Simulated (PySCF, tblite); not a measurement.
# CH₅GeO₂S radical: geometry, infrared bands and EPR parameters

What infrared bands and EPR parameters should CH₅GeO₂S radical (`C[S](=O)(=O)[GeH2]`) show?

Computed with tblite 0.8.0 and PySCF 2.14.0, with density-fitted response routines of our own, on a single molecule in the gas phase. Atoms are numbered from 0 throughout.

**1. Starting geometry**

10 atoms, charge 0, multiplicity 2; geometry from: force field or distance geometry start.

Bonds of the start (Å): C0–S1 1.76, S1–O2 1.51, S1–O3 1.50, S1–Ge4 2.18, C0–H5 1.11, C0–H6 1.12, C0–H7 1.10, Ge4–H8 1.55, Ge4–H9 1.55.

**2. Geometry optimisation with GFN2-xTB**

The job: settings as JSON, then the geometry in Å.

```
{"job": {"kind": "relax", "xc": "GFN2-xTB", "basis": "xTB"}, "charge": 0, "multiplicity": 2}
C     -1.146000     0.535600    -0.364000
S     -0.086100    -0.208700     0.828800
O      0.138400     0.729300     1.989800
O     -0.705000    -1.475700     1.336000
Ge     1.841600    -0.669500    -0.082700
H     -0.698700     1.475100    -0.740200
H     -2.132400     0.773700     0.102000
H     -1.302600    -0.155300    -1.207000
H      1.624900    -1.643400    -1.275100
H      2.474900     0.643500    -0.610100
```

On the command line:

```bash
$ OMP_NUM_THREADS=1 python probes_run.py task.json out
```

One launch serves the whole session: the jobs run in the order shown.

The program printed:

```text
step      E/eV     max force
  0    -487.55020    5.480
  1    -487.95997    1.625
  2    -488.03565    1.413
  3    -488.16502    0.611
  4    -488.19955    0.631
  5    -488.23181    0.451
  6    -488.24882    0.391
  7    -488.26346    0.326
  8    -488.27223    0.309
  9    -488.27850    0.225
 10    -488.28342    0.167
 11    -488.28721    0.182
 12    -488.28957    0.162
 13    -488.29145    0.110
 14    -488.29308    0.111
 15    -488.29442    0.098
 16    -488.29560    0.146
 17    -488.29698    0.171
 18    -488.29892    0.161
 19    -488.30170    0.181
 20    -488.30480    0.199
 21    -488.30704    0.142
 22    -488.30818    0.101
 23    -488.30896    0.107
 24    -488.30997    0.121
 25    -488.31144    0.197
 26    -488.31338    0.215
 27    -488.31533    0.145
 28    -488.31686    0.118
 29    -488.31821    0.112
 30    -488.31971    0.173
 31    -488.32091    0.147
 32    -488.32152    0.064
 33    -488.32178    0.051
 34    -488.32201    0.053
 35    -488.32231    0.078
 36    -488.32255    0.062
 37    -488.32265    0.023
 38    -488.32269    0.016
 39    -488.32271    0.012
 40    -488.32274    0.018
 41    -488.32276    0.014
 42    -488.32278    0.008
```

Step by step: (not every step is listed)

| step | energy from step 0 (eV) | largest force (eV/Å) |
| --- | --- | --- |
| 0 | 0.0000 | 5.4801 |
| 1 | -0.4098 | 1.6248 |
| 2 | -0.4854 | 1.4134 |
| 3 | -0.6148 | 0.6112 |
| 4 | -0.6493 | 0.6307 |
| 5 | -0.6816 | 0.4511 |
| 6 | -0.6986 | 0.3909 |
| 7 | -0.7133 | 0.3263 |
| 8 | -0.7220 | 0.3092 |
| 10 | -0.7332 | 0.1675 |
| 12 | -0.7394 | 0.1617 |
| 14 | -0.7429 | 0.1105 |
| 16 | -0.7454 | 0.1459 |
| 18 | -0.7487 | 0.1609 |
| 20 | -0.7546 | 0.1989 |
| 22 | -0.7580 | 0.1011 |
| 24 | -0.7598 | 0.1207 |
| 26 | -0.7632 | 0.2149 |
| 28 | -0.7667 | 0.1181 |
| 30 | -0.7695 | 0.1729 |
| 32 | -0.7713 | 0.0640 |
| 34 | -0.7718 | 0.0531 |
| 36 | -0.7723 | 0.0620 |
| 37 | -0.7724 | 0.0233 |
| 38 | -0.7725 | 0.0162 |
| 39 | -0.7725 | 0.0118 |
| 40 | -0.7725 | 0.0177 |
| 41 | -0.7726 | 0.0136 |
| 42 | -0.7726 | 0.0081 |

Close pairs (by a distance rule), those that changed most:

| bond | before (Å) | after (Å) | change (Å) |
| --- | --- | --- | --- |
| S1–Ge4 | 2.182 | 2.331 | +0.150 |
| C0–S1 | 1.761 | 1.839 | +0.079 |
| S1–O2 | 1.509 | 1.442 | -0.067 |
| S1–O3 | 1.499 | 1.442 | -0.056 |
| Ge4–H9 | 1.550 | 1.585 | +0.035 |
| C0–H6 | 1.117 | 1.083 | -0.034 |
| Ge4–H8 | 1.555 | 1.586 | +0.031 |
| C0–H5 | 1.106 | 1.082 | -0.025 |

The next job starts from the end point, and lists it.

**3. Infrared spectrum with GFN2-xTB**

The job: settings as JSON, then the geometry in Å.

```
{"job": {"kind": "ir", "xc": "GFN2-xTB", "basis": "xTB"}, "charge": 0, "multiplicity": 2}
C     -1.049575     0.513665    -0.405478
S     -0.075917    -0.248634     0.956266
O      0.094554     0.758005     1.975240
O     -0.744103    -1.472442     1.325759
Ge     1.993577    -0.752468     0.008033
H     -0.524740     1.405048    -0.722375
H     -2.014169     0.751111     0.025120
H     -1.136192    -0.221213    -1.194688
H      1.346252    -1.389491    -1.291761
H      2.119195     0.661073    -0.698645
```

The program printed:

```text
mode    cm-1     km/mol
  1      18.5      4.85
  2     112.3      1.36
  3     134.9      7.51
  4     157.3      1.84
  5     213.8     28.22
  6     273.7      0.66
  7     373.9     51.90
  8     450.3     26.71
  9     465.3     21.16
 10     496.3    111.71
 11     624.5     62.61
 12     798.1     70.31
 13     826.2      1.70
 14     880.9    363.35
 15    1089.1    222.91
 16    1203.0     14.58
 17    1214.1    298.20
 18    1396.6      4.63
 19    1405.1     21.21
 20    1530.9    660.38
 21    1639.6    876.78
 22    3053.7     10.22
 23    3081.2      0.19
 24    3090.2      1.07
```

Hardware: 1 thread of Arm Neoverse V1, shared host.

The strongest bands and the atoms that carry them (share of the mass-weighted mode):

| cm⁻¹ | km/mol | atoms |
| --- | --- | --- |
| 496 | 111.7 | H8 29 %, H9 28 %, S1 15 %, O3 11 % |
| 624 | 62.6 | C0 46 %, S1 35 % |
| 798 | 70.3 | H6 50 %, C0 15 %, H7 13 %, H5 13 % |
| 881 | 363.4 | H8 49 %, H9 49 % |
| 1089 | 222.9 | O3 38 %, O2 38 %, S1 24 % |
| 1214 | 298.2 | S1 43 %, O2 28 %, O3 28 % |
| 1531 | 660.4 | H8 50 %, H9 49 % |
| 1640 | 876.8 | H9 50 %, H8 49 % |

**4. g tensor and hyperfine couplings: B3LYP/def2-TZVP-core+pcH-1**

Settings changed since step 3:

```diff
@@ -1,2 +1,2 @@
-{"job": {"kind": "ir", "xc": "GFN2-xTB", "basis": "xTB"}, "charge": 0, "multiplicity": 2}
+{"job": {"kind": "epr", "basis": "pcH-1"}, "charge": 0, "multiplicity": 2}
 C     -1.049575     0.513665    -0.405478
```

With the program's defaults for keys left out, this is: UKS B3LYP, def2-TZVP-core on Ge, pcH-1 on C H O S, non-relativistic, mean-field spin-orbit, GIAO.

The program printed:

```text
UKS, coarse grid
  cycle   1  E = -2666.35481220  |g| = 1.59e+00
  cycle   2  E = -2663.91042170  |g| = 2.56e+00
  cycle   3  E = -2666.42817195  |g| = 7.85e-01
  cycle   4  E = -2666.69293540  |g| = 1.94e-01
  cycle   5  E = -2666.70122718  |g| = 1.01e-01
  cycle   6  E = -2666.70519245  |g| = 3.13e-02
  cycle   7  E = -2666.70568087  |g| = 1.46e-02
  cycle   8  E = -2666.70583160  |g| = 4.59e-03
  cycle   9  E = -2666.70586834  |g| = 2.86e-03
  cycle  10  E = -2666.70587700  |g| = 1.69e-03
  cycle  11  E = -2666.70588038  |g| = 7.87e-04
UKS, final grid
  cycle   1  E = -2666.70592240  |g| = 1.17e-03
  cycle   2  E = -2666.70592037  |g| = 2.62e-03
  cycle   3  E = -2666.70592310  |g| = 1.63e-04
  cycle   4  E = -2666.70592313  |g| = 1.07e-04
  cycle   5  E = -2666.70592314  |g| = 8.33e-05
  cycle   6  E = -2666.70592315  |g| = 4.05e-05
  cycle   7  E = -2666.70592315  |g| = 1.42e-05
E = -2666.70592315 Eh   <S^2> = 0.7537 (exact 0.7500)
g shifts (ppm)      1          2          3
  rmc          -180       -180       -180
  gc              2          6         19
  oz_so         399      23260      24639
  total         221      23086      24478
hyperfine (MHz)  atom isotope    a_iso     a_fc   dipolar eigenvalues
    0   13C      58.17      58.45     -7.78     -7.54     15.32
    1   33S      20.15      20.17     -9.59     -7.26     16.85
    2   17O      -1.84      -1.87    -21.60     10.11     11.49
    3   17O      -1.84      -1.88    -21.63     10.13     11.50
    4  73Ge    -230.93    -232.16    -55.26     25.84     29.42
    5    1H      -5.39      -5.36     -4.55     -0.99      5.54
    6    1H      27.11      27.12     -4.16     -0.65      4.81
    7    1H      -5.39      -5.36     -4.55     -0.99      5.54
    8    1H      73.17      72.91     -5.98     -0.46      6.44
    9    1H      73.12      72.86     -5.99     -0.46      6.44
```

Run time: 1.8 min. Hardware: 1 thread of Arm Neoverse V1, shared host; peak memory 1 GiB.

Principal g values 2.00254, 2.02541, 2.02680; g(iso) = 2.01825, against 2.00232 for a free electron.

Hyperfine couplings; where a row names several nuclei, a(iso) is their mean (it holds for fast rotation or exchange) and the dipolar term the largest among them:

| nuclei | isotope | a(iso) (MHz) | a(iso) (G, at g = 2.0023) | largest dipolar term (MHz) |
| --- | --- | --- | --- | --- |
| Ge4 | 73Ge | -230.9 | -82.4 | -55.3 |
| H8, H9 | 1H | 73.1 | 26.1 | 6.4 |
| C0 | 13C | 58.2 | 20.8 | 15.3 |
| S1 | 33S | 20.2 | 7.2 | 16.8 |
| H5, H6, H7 | 1H | 5.4 | 1.9 | 5.5 |
| O2, O3 | 17O | -1.8 | -0.7 | -21.6 |

Mulliken spin populations:

| atom | value (e) |
| --- | --- |
| C0 | 0.07 |
| S1 | 0.06 |
| O2 | 0.06 |
| O3 | 0.06 |
| Ge4 | 0.68 |
| H5 | 0.00 |
| H6 | 0.02 |
| H7 | 0.00 |
| H8 | 0.03 |
| H9 | 0.03 |

In first order the couplings over 0.8 MHz of 1H give 12 distinct lines over 58.0 G, if the averaged nuclei exchange fast; the same motion can average rows kept apart here too.

The fields below are evaluated on a grid from the run's orbitals.

ELF in a plane through or near 4 of the atoms.

Ten even steps from ' ' (0.00) to '@' (1.00):
```
                                                        
                                                        
                                                        
        ..::----..                                      
    ..--**%%%%##++::                                    
    ++##@@@@@@%%##++......----::..                      
  ::##@@@@@@%%##****====++--::--==::                    
  --##%%%%##--::::::**%%%%--##..----..                  
  ::**####--::**##==--%%@@--##::====      ..            
  ..--++++::--****++::++%%****%%%%**==**%%%%##..        
      ..::::::............::++**::::@@@@@@@@@@==        
          ::::----::..    ..==--==**%%@@@@@@@@--        
            ........      ::==**++==++##%%%%**..        
                          ..::++++==::::::::..          
                            ..::::....                  
                                                        
                                                        
                                                        
                                                        
                                                        
```
The map spans 9.4 Å across and 8.5 Å up, centred on the molecule. Atoms in the plane (x, y in Å): C0 (1.0, -0.7), S1 (0.2, 1.0), Ge4 (-2.1, 0.5), H6 (2.1, -0.4).

log10 of the density (e/Å³) in the same plane.

Ten even steps from '0' (-4.0) to '9' (1.9):
```
0000000000000000000000000000
0000000000000000000000000000
0000111111111222221000000000
0011222222223333332210000000
0122233333334444443220000000
1123344444445555554321000000
1233455555556666654331100000
2234456766666897664432100000
2234567998666797665443210000
1234567998666666665554321000
1233456666555566777765432100
1123345555444567997665432100
0122344444444456666654421000
0012233333333455555443321000
0011222333222344444332210000
0000111222112233333221100000
0000000111001122222110000000
0000000000000001110000000000
0000000000000000000000000000
0000000000000000000000000000
```
The map spans 9.4 Å across and 8.5 Å up, centred on the molecule. Atoms in the plane (x, y in Å): C0 (1.0, -0.7), S1 (0.2, 1.0), Ge4 (-2.1, 0.5), H6 (2.1, -0.4).

On the surface of density 0.002 e/bohr³ the electrostatic potential runs from -1.62 V near O2 to 1.77 V near Ge4.

The spin density lies nearest to Ge4 56 %; S1 9 %; H8, H9 about 7 % each.

**5. Results**

```
                                                                  quantity                    value
                                 strongest single infrared mode (GFN2-xTB)    1640 cm⁻¹, 877 km/mol
                                              zero-point energy (GFN2-xTB)            35.1 kcal/mol
                                                            g(iso) (B3LYP)                  2.01825
                                                                      ⟨S²⟩       0.754 (exact 0.75)
                                        largest a(iso) (averaged by class)  73Ge on Ge4, -230.9 MHz
potential on the surface of density 0.002 e/bohr³, 1st and 99th percentile       -1.62 V and 1.77 V
```

**Reading.** Relaxing lowered the energy by 0.773 eV in 42 steps; the close pair that moved most is S1–Ge4, from 2.182 to 2.331 Å. No mode is imaginary among the 24: a minimum at this level. The strongest single mode, at 1640 cm⁻¹, moves mainly H9 and H8. Unscaled tight-binding wavenumbers are off by several per cent, some by more. Its intensities can rank the bands wrongly. Most of the unpaired spin sits on Ge4 (0.68 e). The isotropic g lies 15.9 ppt above the free-electron value. The hyperfine terms hold no scalar relativity, which the heavier nuclei need. The conformer search found further structures of the same energy, which may be mirror or relabelled copies of this one.
